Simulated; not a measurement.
# TiMo3: one candidate of a structure search, part 2 of 3

Where does this trial cell of TiMo3 go when cell and atoms are let free?

DFT PBE, scalar-relativistic, plane waves, PAW. Earlier steps stand in the parts before.

## (4) Another rough relaxation

The end of the coarse run is made exact in the group found at a tolerance of 0.06 Å and reduced to its primitive cell.

File input.yaml:

```yaml
crystal:
  lattice:
    - [-2.6093916212, 2.6093916212, 2.6093916212]
    - [2.6093916212, -2.6093916212, 2.6093916212]
    - [2.6093916212, 2.6093916212, -2.6093916212]
  atoms:
    - { symbol: Ti, position: [0.0, 0.0, 0.0] }
    - { symbol: Mo, position: [0.0, 0.5, 0.5] }
    - { symbol: Mo, position: [0.5, 0.0, 0.5] }
    - { symbol: Mo, position: [0.5, 0.5, 0.0] }
basis:
  ecutwfc: 420
kpoints:
  mp_grid: { grid: [6, 6, 6] }
hamiltonian:
  xc: pbe
scf:
  occupations: { method: gaussian, width: 0.1 }
  lower_state_search: "off"
output:
  forces: true
  stress: true
  eigenvalues: true
relax:
  adjacent_minimum: "off"
  f_tol: 0.04
  max_steps: 70
  cell: { stress_tol: 0.4 }
```

The run is started by

```
> dft run input.yaml --threads 1 --pin off --max-ram 2560MiB --backend cpu --events-out ev --progress --plain --runs-dir out
```

What it wrote:

```text
Warning: RAYON_NUM_THREADS=1 ignored (pool sized by the plan → 1); use --threads N
Engine: dft, aarch64-unknown-linux-gnu
Pseudopotentials: kind: paw
Pseudopotential: Ti, paw, valence charge 12, recommended cutoff 420 eV (normal), Ti.paw
Pseudopotential: Mo, paw, valence charge 14, recommended cutoff 420 eV (normal), Mo.paw
Functional definition: PBE
  parameter kappa = 0.804
  parameter beta = 0.06672455060314922
  exchange = pbe_x(kappa = kappa, mu = beta*pi^2/3)
  correlation = pbe_c(beta = beta)
Crystal: 4 atoms, lattice volume = 71.069 Å³
Basis set: ecut = 420 eV, 1433 PW (Γ), exchange–correlation on 64×64×64 points (8 copies of the dense FFT grid, shifted against one another)
Bands: 33, of which v1, the nominal top of the filled ones, is band 27 counted from 1 (26 counted from 0)
Symmetry: 48 space group operations
Space group: Im-3m (ITA 229), of the structure as read, at distance tolerance 4.1e-5 Å
k-points: 16 of 216
Non-local potential: Ti, projectors of the file, l = 0: 3, l = 1: 2, l = 2: 3, l = 3: 1
Non-local potential: Mo, projectors of the file, l = 0: 3, l = 1: 2, l = 2: 2, l = 3: 1
PAW form: soft (Blöchl's): semilocal exchange-correlation on the pseudo side does not see the compensation charge
PAW one-centre angular grid: Ti, 590 points (default); XC on 64 Gauss nodes
PAW one-centre angular grid: Mo, 590 points (default); XC on 64 Gauss nodes
Initial density: superposition of atomic densities (neutral atoms: chi_scale 0, normalization atom), corrected by the library's trained network
Initial wavefunctions: pseudopotential atomic-orbital guess
Functional: x = pbe(κ = 0.804, μ = 0.2195149727645171), c = pbe(β = 0.06672455060314922)
SCF iter   1: F=—  HF=-17363.850959 eV  |F-HF|=—  |Δ(HF+E_count)|=         —  Δρ=6.13e-3  dr2=4.51e-2  ethr=1.77e-3  ⟨swp⟩=4.7  Hψ=1790  notcnv=0
preconditioner: auto → Resta (q_TF=auto, 2.606 Å⁻¹)  ε∞=34.5  [insulator: Δε(μ)=0.111 eV  Ē_g=3.569 eV  σ=0.100 eV  W_gap=0.54  n_scr=18 (ndim 8)  ℏωp=20.7 eV  f_vac=0.000  D(μ)=6.30/eV (n_scr^D=78)  ε∞_Penn≈34.5]
SCF iter   2: F=—  HF=-17363.849495 eV  |F-HF|=—  |Δ(HF+E_count)|=   1.46e-3  Δρ=2.42e-3  dr2=5.57e-3  ethr=8.36e-5  ⟨swp⟩=1.3  Hψ=661  notcnv=0
SCF iter   3: F=—  HF=-17363.849375 eV  |F-HF|=—  |Δ(HF+E_count)|=   1.20e-4  Δρ=6.03e-4  dr2=1.89e-4  ethr=1.03e-5  ⟨swp⟩=2.0  Hψ=607  notcnv=0
SCF iter   4: F=—  HF=-17363.849416 eV  |F-HF|=—  |Δ(HF+E_count)|=   4.09e-5  Δρ=1.07e-4  dr2=5.25e-6  ethr=3.51e-7  ⟨swp⟩=2.1  Hψ=683  notcnv=0  defer=1
SCF iter   5: F=—  HF=-17363.849419 eV  |F-HF|=—  |Δ(HF+E_count)|=   3.00e-6  Δρ=1.96e-5  dr2=2.36e-7  ethr=9.73e-9  ⟨swp⟩=2.5  Hψ=779  notcnv=0  defer=1
SCF iter   6: F=-17363.849419 eV  HF=-17363.849419 eV  |F-HF|=1.84e-9  |Δ(HF+E_count)|=   5.18e-8  Δρ=4.56e-6  dr2=1.37e-8  ethr=1.85e-10  ⟨swp⟩=7.0  Hψ=1822  notcnv=0
SCF 1 converged in 6 iterations: F = -17363.849419 eV  dr2 = 1.37e-8
relax step   1: F+E_penalty+E_count = -17363.84941871 eV  Δ(F+E_penalty+E_count) = +0.000e0 eV  max|allowed force component| = 1.078e-28 eV/Å  Δτ_max = 0.0000 Å  P = -2.024 GPa  Ω = 71.069 Å³  (6 SCF iters, dr2 threshold 1.00e-7 eV, accepted)
Crystal: 4 atoms, lattice volume = 69.377 Å³
Basis set: ecut = 420 eV, 1409 PW (Γ), exchange–correlation on 64×64×64 points (8 copies of the dense FFT grid, shifted against one another)
Initial density: handed on by an earlier stage of this run
Initial wavefunctions: those handed on with the density
iter 1 solved again at ethr=7.45e-5 eV; its pass at ethr=3.10e-3 eV (dr2=4.02e-2 eV) is discarded
SCF iter   1: F=—  HF=-17363.856188 eV  |F-HF|=—  |Δ(HF+E_count)|=         —  Δρ=5.09e-3  dr2=4.04e-2  ethr=7.45e-5  ⟨swp⟩=1.1  Hψ=2499  notcnv=0
preconditioner: auto → Kerker (q_TF=auto, 2.617 Å⁻¹)  [metal: Δε(μ)=0.074 eV  Ē_g=3.665 eV  σ=0.100 eV  W_gap=0.37  n_scr=18 (ndim 8)  ℏωp=20.9 eV  f_vac=0.000  D(μ)=5.64/eV (n_scr^D=54)]
SCF iter   2: F=—  HF=-17363.852680 eV  |F-HF|=—  |Δ(HF+E_count)|=   3.51e-3  Δρ=1.67e-3  dr2=5.04e-3  ethr=7.45e-5  ⟨swp⟩=1.9  Hψ=563  notcnv=0
SCF iter   3: F=—  HF=-17363.852136 eV  |F-HF|=—  |Δ(HF+E_count)|=   5.44e-4  Δρ=3.49e-4  dr2=1.11e-4  ethr=9.32e-6  ⟨swp⟩=2.0  Hψ=603  notcnv=0
SCF iter   4: F=—  HF=-17363.852125 eV  |F-HF|=—  |Δ(HF+E_count)|=   1.11e-5  Δρ=7.08e-5  dr2=2.12e-6  ethr=2.06e-7  ⟨swp⟩=2.3  Hψ=762  notcnv=0
iter 5 did not close the SCF: its close was put off for the readings that it lacked (scf_convergence_deferred on its scf_iter line)
SCF iter   5: F=-17363.852125 eV  HF=-17363.852125 eV  |F-HF|=1.74e-7  |Δ(HF+E_count)|=   9.62e-8  Δρ=1.62e-5  dr2=2.78e-7  ethr=3.92e-9  ⟨swp⟩=2.1  Hψ=893  notcnv=0
SCF iter   6: F=-17363.852125 eV  HF=-17363.852125 eV  |F-HF|=2.03e-9  |Δ(HF+E_count)|=   1.71e-9  Δρ=2.80e-6  dr2=5.98e-9  ethr=5.15e-10  ⟨swp⟩=3.3  Hψ=1782  notcnv=0
SCF 2 converged in 6 iterations: F = -17363.852125 eV  dr2 = 5.98e-9
relax step   2: F+E_penalty+E_count = -17363.85212533 eV  Δ(F+E_penalty+E_count) = -2.707e-3 eV  max|allowed force component| = 2.376e-29 eV/Å  Δτ_max = 0.0000 Å  P = +1.659 GPa  Ω = 69.377 Å³  energy of the carried Pulay correction = +3.757e-4 eV  (6 SCF iters, dr2 threshold 4.00e-7 eV, accepted)
Crystal: 4 atoms, lattice volume = 70.129 Å³
iter 1 solved again at ethr=1.59e-5 eV; its pass at ethr=3.10e-3 eV (dr2=8.59e-3 eV) is discarded
SCF iter   1: F=—  HF=-17363.856562 eV  |F-HF|=—  |Δ(HF+E_count)|=         —  Δρ=2.27e-3  dr2=8.21e-3  ethr=1.59e-5  ⟨swp⟩=2.0  Hψ=2460  notcnv=0
preconditioner: auto → Resta (q_TF=auto, 2.612 Å⁻¹)  ε∞=33.8  [insulator: Δε(μ)=0.114 eV  Ē_g=3.633 eV  σ=0.100 eV  W_gap=0.55  n_scr=18 (ndim 8)  ℏωp=20.8 eV  f_vac=0.000  D(μ)=6.39/eV (n_scr^D=78)  ε∞_Penn≈33.8]
SCF iter   2: F=—  HF=-17363.855819 eV  |F-HF|=—  |Δ(HF+E_count)|=   7.44e-4  Δρ=6.24e-4  dr2=7.00e-4  ethr=1.52e-5  ⟨swp⟩=2.0  Hψ=575  notcnv=0
SCF iter   3: F=—  HF=-17363.855729 eV  |F-HF|=—  |Δ(HF+E_count)|=   9.00e-5  Δρ=1.61e-4  dr2=2.73e-5  ethr=1.30e-6  ⟨swp⟩=2.0  Hψ=585  notcnv=0
SCF iter   4: F=—  HF=-17363.855731 eV  |F-HF|=—  |Δ(HF+E_count)|=   2.20e-6  Δρ=4.13e-5  dr2=7.62e-7  ethr=5.06e-8  ⟨swp⟩=2.1  Hψ=662  notcnv=0
iter 5 did not close the SCF: its close was put off for the readings that it lacked (scf_convergence_deferred on its scf_iter line)
SCF iter   5: F=-17363.855731 eV  HF=-17363.855731 eV  |F-HF|=7.40e-8  |Δ(HF+E_count)|=   3.61e-8  Δρ=9.06e-6  dr2=9.75e-8  ethr=1.41e-9  ⟨swp⟩=2.0  Hψ=878  notcnv=0
SCF iter   6: F=-17363.855731 eV  HF=-17363.855731 eV  |F-HF|=2.80e-9  |Δ(HF+E_count)|=   3.38e-9  Δρ=1.88e-6  dr2=3.68e-9  ethr=1.81e-10  ⟨swp⟩=2.6  Hψ=1497  notcnv=0
SCF 3 converged in 6 iterations: F = -17363.855731 eV  dr2 = 3.68e-9
relax step   3: F+E_penalty+E_count = -17363.85573082 eV  Δ(F+E_penalty+E_count) = -3.605e-3 eV  max|allowed force component| = 9.175e-29 eV/Å  Δτ_max = 0.0000 Å  P = -0.035 GPa  Ω = 70.129 Å³  energy of the carried Pulay correction = +2.076e-4 eV  (6 SCF iters, dr2 threshold 4.00e-7 eV, accepted)
Initial wavefunctions: pseudopotential atomic-orbital guess (no wavefunctions were taken with the density)
iter 1 solved again at ethr=2.57e-8 eV; its pass at ethr=3.10e-3 eV (dr2=1.39e-5 eV) is discarded
SCF iter   1: F=—  HF=-17363.855518 eV  |F-HF|=—  |Δ(HF+E_count)|=         —  Δρ=2.60e-5  dr2=6.97e-8  ethr=2.57e-8  ⟨swp⟩=3.8  Hψ=3292  notcnv=0
preconditioner: auto → Resta (q_TF=auto, 2.612 Å⁻¹)  ε∞=33.8  [insulator: Δε(μ)=0.105 eV  Ē_g=3.630 eV  σ=0.100 eV  W_gap=0.52  n_scr=18 (ndim 8)  ℏωp=20.8 eV  f_vac=0.000  D(μ)=6.24/eV (n_scr^D=78)  ε∞_Penn≈33.8]
SCF iter   2: F=—  HF=-17363.855519 eV  |F-HF|=—  |Δ(HF+E_count)|=   9.77e-7  Δρ=1.37e-5  dr2=1.93e-8  ethr=1.29e-10  ⟨swp⟩=2.1  Hψ=817  notcnv=0
iter 3 did not close the SCF: its close was put off for the readings that it lacked (scf_convergence_deferred on its scf_iter line)
SCF iter   3: F=-17363.855519 eV  HF=-17363.855519 eV  |F-HF|=3.89e-10  |Δ(HF+E_count)|=   1.09e-8  Δρ=9.50e-7  dr2=5.90e-10  ethr=3.58e-11  ⟨swp⟩=2.0  Hψ=955  notcnv=0
iter 4 did not close the SCF: its close was put off for the readings that it lacked (scf_convergence_deferred on its scf_iter line)
SCF iter   4: F=-17363.855519 eV  HF=-17363.855519 eV  |F-HF|=1.46e-11  |Δ(HF+E_count)|=  2.91e-11  Δρ=2.53e-7  dr2=1.43e-11  ethr=1.09e-12  ⟨swp⟩=2.0  Hψ=633  notcnv=0
iter 5 did not close the SCF: its close was put off for the readings that it lacked (scf_convergence_deferred on its scf_iter line)
SCF iter   5: F=-17363.855519 eV  HF=-17363.855519 eV  |F-HF|=1.09e-11  |Δ(HF+E_count)|=  1.82e-11  Δρ=5.94e-8  dr2=1.74e-12  ethr=1.00e-12  ⟨swp⟩=1.0  Hψ=528  notcnv=0
iter 6 did not close the SCF: its close was put off for the readings that it lacked (scf_convergence_deferred on its scf_iter line)
SCF iter   6: F=-17363.855519 eV  HF=-17363.855519 eV  |F-HF|=0.00e0  |Δ(HF+E_count)|=  7.28e-12  Δρ=1.39e-8  dr2=1.50e-13  ethr=1.00e-12  ⟨swp⟩=1.0  Hψ=528  notcnv=0
SCF iter   7: F=-17363.855519 eV  HF=-17363.855519 eV  |F-HF|=3.64e-12  |Δ(HF+E_count)|=    0.00e0  Δρ=2.63e-9  dr2=3.65e-15  ethr=1.00e-12  ⟨swp⟩=1.2  Hψ=1150  notcnv=0
SCF 4 converged in 7 iterations: F = -17363.855519 eV  dr2 = 3.65e-15
relax step   4: F+E_penalty+E_count = -17363.85551853 eV  Δ(F+E_penalty+E_count) = +2.123e-4 eV  max|allowed force component| = 9.146e-29 eV/Å  Δτ_max = 0.0000 Å  P = -0.032 GPa  Ω = 70.129 Å³  stress off target by 3.23e-2 GPa  SCF on the basis re-selected at this cell (its energy is not comparable with the rows above)  (7 SCF iters)
basis re-selected at this cell: Δ(F+E_penalty+E_count) = +2.123e-4 eV, ΔP = +0.003 GPa vs the last step (what re-selecting the basis moved, of the pressure what is left beyond the Pulay correction that the steps carried, after the strain that the cell walked since its last selection, with what the two solves' SCF thresholds leave and, on support functions, any second-order correction that the steps lacked; it is no measure of the basis error at this ecutwfc). This SCF's stress stands 3.23e-2 GPa from its target on what of the cell is left free (relax.cell.stress_tol is 4.00e-1 GPa) and its largest allowed force component is 9.15e-29 eV/Å (relax.f_tol is 4.00e-2 eV/Å): within both
SCF converged after 7 iterations
Free energy (F): -17363.855519 eV
Harris-Foulkes:  -17363.855519 eV  (|F-HF|=3.64e-12)
Internal energy: -17363.824330 eV  (E = F + TS)
E sigma→0 (E₀):  -17363.839924 eV
Entropy (-TS):   -0.031189 eV (-7.797 meV/atom)
Fermi energy:    16.765662 eV
--- Per-component energies (eV) ---
  E_band       = -436.911804
  E_kinetic    = 1598.611642
  E_local      = -3657.449479  (includes V_loc(G=0)·N_el)
  E_nonlocal   = 444.759937
  E_hartree    = 1295.412142
  E_xc         = -645.755281
  E_vxc        = -806.090886  (∫ρ·V_xc dr)
  E_paw        = -10654.623006  (= ΣΔE_a)
  E_vpaw       = -607.567581  (= ΣTr[D̂ρ^β])
  E_aug_tail   = 0.000280  (compensation charges beyond the density's cutoff)
  E_ewald      = -5744.780565
  E_smearing   = -0.031189  (= −TS)
  E_closure    = -0.000000  (closes the sum)
  Σ components = -17363.855519   (vs F -17363.855519, Δ=0.00e0)
--- Forces (eV/Å), atoms counted from 1 ---
  atom   1  Ti    -0.00000000     0.00000000    -0.00000000
  atom   2  Mo     0.00000000    -0.00000000    -0.00000000
  atom   3  Mo     0.00000000     0.00000000    -0.00000000
  atom   4  Mo     0.00000000     0.00000000     0.00000000
  max |Σ_I F_I| component: 2.73e-28 eV/Å
--- Stress (GPa, compression-positive) ---
       -0.032266       0.000000      -0.000000
       -0.000000      -0.032266      -0.000000
        0.000000       0.000000      -0.032266
  P = ⅓ Tr σ = -0.0323 GPa (-0.323 kbar)
--- Band table (eV; the first three rows and the last of 16) ---
  k-point 0: bands = ["-43.9574", "-43.6579", "-43.6579", "-39.5428", "-18.6033", "-18.6033", "-18.6033", "-18.0094", "-18.0094", "-18.0094", "-17.1976", "-17.1976", "-17.1976", "-15.7038", "-15.7038", "-15.7038", "10.6916", "12.2020", "12.2020", "12.2020", "13.2959", "13.2959", "14.8761", "15.6754", "15.6754", "18.3686", "18.3686", "18.3686", "18.8691", "18.8691", "18.8691", "20.8847", "20.8847"]
  k-point 1: bands = ["-43.9393", "-43.6756", "-43.6587", "-39.5440", "-18.6050", "-18.5182", "-18.5135", "-18.0091", "-17.9837", "-17.9740", "-17.2999", "-17.2938", "-17.1972", "-15.7460", "-15.7452", "-15.7055", "11.0999", "12.4378", "12.4975", "12.5569", "13.4667", "13.6508", "14.9656", "15.7073", "15.8814", "17.8255", "17.8384", "17.8437", "18.3533", "18.7757", "18.8127", "20.3892", "20.5231"]
  k-point 2: bands = ["-43.8924", "-43.7217", "-43.6603", "-39.5465", "-18.6084", "-18.2837", "-18.2681", "-18.0084", "-17.9297", "-17.9009", "-17.5677", "-17.5502", "-17.1965", "-15.8340", "-15.8326", "-15.7091", "12.1349", "13.0531", "13.3391", "13.3858", "13.8910", "14.6678", "14.9126", "16.1736", "16.1925", "16.3715", "16.6260", "17.3265", "17.5044", "18.4591", "18.9323", "19.1235", "19.1271"]
  k-point 15: bands = ["-43.8506", "-43.8506", "-43.5715", "-39.5425", "-18.6611", "-18.6611", "-18.6611", "-17.9639", "-17.9639", "-17.9639", "-17.1934", "-17.1934", "-17.1934", "-15.7076", "-15.7076", "-15.7076", "13.6238", "13.6238", "13.7428", "13.7615", "13.7615", "13.7615", "13.7759", "15.0562", "15.0562", "17.0177", "17.0177", "17.0177", "17.7128", "17.7128", "17.7128", "18.3481", "18.3481"]
--- Relaxed structure (3 steps of the walk, 3 accepted, 1 SCFs on fresh bases) ---
  F+E_penalty+E_count = -17363.85551853 eV   max|allowed force component| = 9.146e-29 eV/Å   (the final SCF, on the basis selected at the relaxed cell)
  cell:  # Å, volume = 70.1289 Å³
    - [-2.5978391743360714, 2.5978391743360714, 2.5978391743360714]
    - [2.5978391743360714, -2.5978391743360714, 2.5978391743360714]
    - [2.5978391743360714, 2.5978391743360714, -2.5978391743360714]
  atoms:
    - { symbol: Ti, position: [3.0445644709114157e-34, -6.427413883038127e-34, -3.567368470970935e-34] }
    - { symbol: Mo, position: [-3.3446567987101425e-35, 0.49999999999999994, 0.49999999999999994] }
    - { symbol: Mo, position: [0.49999999999999994, 2.6077639291597075e-34, 0.49999999999999994] }
    - { symbol: Mo, position: [0.49999999999999994, 0.49999999999999994, 6.539824077360948e-35] }
```

Wall time 10 s (1 thread of Arm Neoverse V1, shared host); peak memory 0.36 GiB.

Relaxation path:

| step | energy from step 1 (eV/cell) | largest force component (eV/Å) | pressure (GPa) | volume (Å³) |
| --- | --- | --- | --- | --- |
| 1 | 0.0000 | 0.0000 | -2.02 | 71.07 |
| 2 | -0.0027 | 0.0000 | 1.66 | 69.38 |
| 3 | -0.0063 | 0.0000 | -0.03 | 70.13 |
| 4 | -0.0061 | 0.0000 | -0.03 | 70.13 |

Step 1 is the start. Step 4 repeats the geometry before it on a plane-wave basis chosen anew for that cell, so its energy need not be comparable with the rows above.

Lengths and angles in the start's conventional setting:

|  | before | after | change |
| --- | --- | --- | --- |
| a (Å) | 5.219 | 5.196 | -0.4 % |
| b (Å) | 5.219 | 5.196 | -0.4 % |
| c (Å) | 5.219 | 5.196 | -0.4 % |
| volume (Å³/atom) | 17.77 | 17.53 | -1.3 % |
| shortest distance (Å) | 2.609 | 2.598 | -0.4 % |
| space group (0.01 Å) | Im-3m | Im-3m | same |

The run keeps the 48 symmetry operations of the start, so it could not have lowered the symmetry.

## (5) Spin check on a coarse mesh

File input.yaml:

```yaml
crystal:
  lattice:
    - [-2.5978391743, 2.5978391743, 2.5978391743]
    - [2.5978391743, -2.5978391743, 2.5978391743]
    - [2.5978391743, 2.5978391743, -2.5978391743]
  atoms:
    - { symbol: Ti, position: [0.0, 0.0, 0.0], spin: 1.0 }
    - { symbol: Mo, position: [0.0, 0.5, 0.5], spin: 1.0 }
    - { symbol: Mo, position: [0.5, 0.0, 0.5], spin: 1.0 }
    - { symbol: Mo, position: [0.5, 0.5, 0.0], spin: 1.0 }
basis:
  ecutwfc: 420
kpoints:
  mp_grid: { grid: [6, 6, 6] }
hamiltonian:
  xc: pbe
scf:
  occupations: { method: gaussian, width: 0.1 }
  lower_state_search: "off"
output:
  forces: true
  stress: true
  eigenvalues: true
  populations: true
magnetization:
  spin_polarized: true
```

The run is started by

```
> dft run input.yaml --threads 1 --pin off --max-ram 2560MiB --backend cpu --events-out ev --progress --plain --runs-dir out
```

What it wrote, cut to the lines that bear on the results:

```text
[...]
SCF converged after 14 iterations
Magnetization: 0.0000 μB (27.0000 up, 27.0000 down)
Absolute magnetization: 0.0000 μB (∫|ρ↑−ρ↓|, with the PAW one-centre terms)
Spin contamination: 0.0000 ħ² per cell (⟨S²⟩ above its minimum at these occupations)
[...]
       -0.032262       0.000000      -0.000000
        0.000000      -0.032262       0.000000
        0.000000       0.000000      -0.032262
  P = ⅓ Tr σ = -0.0323 GPa (-0.323 kbar)
--- Band table (eV; the first three rows and the last of 32) ---
[...]
--- Löwdin populations: 4 sites ---
  site symbol       q [e]    m [muB]
     0     Ti     11.5714     0.0000
     1     Mo     14.0601     0.0000
     2     Mo     14.0601     0.0000
     3     Mo     14.0601     0.0000
  spilling = 0.004601 (of n_electrons = 54.000000)
```

Run time: 9.6 s. Hardware: 1 thread of Arm Neoverse V1, shared host; peak memory 0.37 GiB.

Site by site:

| atom | Löwdin electrons |
| --- | --- |
| Ti1 | 11.57 |
| Mo2 | 14.06 |
| Mo3 | 14.06 |
| Mo4 | 14.06 |

The Löwdin counts miss 0.25 of the 54 electrons, which the atomic orbitals do not span, so they are no charges.

The same cell is solved with trial moments on Mo and Ti. The largest site moment that stays is 0.00 μB and the cell's total 0.00 μB. The workflow keeps spin only above 0.25 μB on a site, so the next run goes without spin.

## (6) Full relaxation

The end of the coarse run is made exact in the group found at a tolerance of 0.06 Å and reduced to its primitive cell.

File input.yaml:

```yaml
crystal:
  lattice:
    - [-2.5978391743, 2.5978391743, 2.5978391743]
    - [2.5978391743, -2.5978391743, 2.5978391743]
    - [2.5978391743, 2.5978391743, -2.5978391743]
  atoms:
    - { symbol: Ti, position: [0.0, 0.0, 0.0] }
    - { symbol: Mo, position: [0.0, 0.5, 0.5] }
    - { symbol: Mo, position: [0.5, 0.0, 0.5] }
    - { symbol: Mo, position: [0.5, 0.5, 0.0] }
basis:
  ecutwfc: 420
kpoints:
  mp_grid: { grid: [12, 12, 12] }
hamiltonian:
  xc: pbe
scf:
  occupations: { method: gaussian, width: 0.1 }
output:
  forces: true
  stress: true
  eigenvalues: true
relax:
  adjacent_minimum: "off"
  f_tol: 0.01
  max_steps: 80
  cell: { stress_tol: 0.05 }
```

The run is started by

```
> dft run input.yaml --threads 1 --pin off --max-ram 2560MiB --backend cpu --events-out ev --progress --plain --runs-dir out
```

What it wrote, cut to the lines that bear on the results:

```text
Warning: RAYON_NUM_THREADS=1 ignored (pool sized by the plan → 1); use --threads N
[...]
Pseudopotentials: kind: paw
Pseudopotential: Ti, paw, valence charge 12, recommended cutoff 420 eV (normal), Ti.paw
Pseudopotential: Mo, paw, valence charge 14, recommended cutoff 420 eV (normal), Mo.paw
Functional definition: PBE
[...]
Crystal: 4 atoms, lattice volume = 70.129 Å³
[...]
  cell:  # Å, volume = 70.2611 Å³
    - [-2.5994710551494506, 2.5994710551494506, 2.5994710551494506]
    - [2.5994710551494506, -2.5994710551494506, 2.5994710551494506]
    - [2.5994710551494506, 2.5994710551494506, -2.5994710551494506]
  atoms:
    - { symbol: Ti, position: [-5.067879820872857e-37, 1.785824317671956e-36, 1.0859742471775277e-36] }
    - { symbol: Mo, position: [1.222338730210433e-35, 0.5, 0.5] }
    - { symbol: Mo, position: [0.5, 4.770562735753712e-36, 0.5] }
    - { symbol: Mo, position: [0.5, 0.5, -7.114965911639235e-36] }
```

Run time: 41 s. Hardware: 1 thread of Arm Neoverse V1, shared host; peak memory 0.43 GiB.

Relaxation path:

```
step  energy from step 1 (eV/cell)  largest force component (eV/Å)  pressure (GPa)  volume (Å³)
   1                        0.0000                          0.0000            0.30        70.13
   2                        0.0000                          0.0000           -0.24        70.37
   3                       -0.0001                          0.0000            0.00        70.26
   4                       -0.0001                          0.0000            0.00        70.26
```

Step 1 is the start. Step 4 repeats the geometry before it on a plane-wave basis chosen anew for that cell, so its energy need not be comparable with the rows above.

Lengths and angles in the start's conventional setting:

|  | before | after | change |
| --- | --- | --- | --- |
| a (Å) | 5.196 | 5.199 | +0.1 % |
| b (Å) | 5.196 | 5.199 | +0.1 % |
| c (Å) | 5.196 | 5.199 | +0.1 % |
| volume (Å³/atom) | 17.53 | 17.57 | +0.2 % |
| shortest distance (Å) | 2.598 | 2.599 | +0.1 % |
| space group (0.01 Å) | Im-3m | Im-3m | same |

The run keeps the 48 symmetry operations of the start, so it could not have lowered the symmetry.

(Continued in part 3 of 3.)
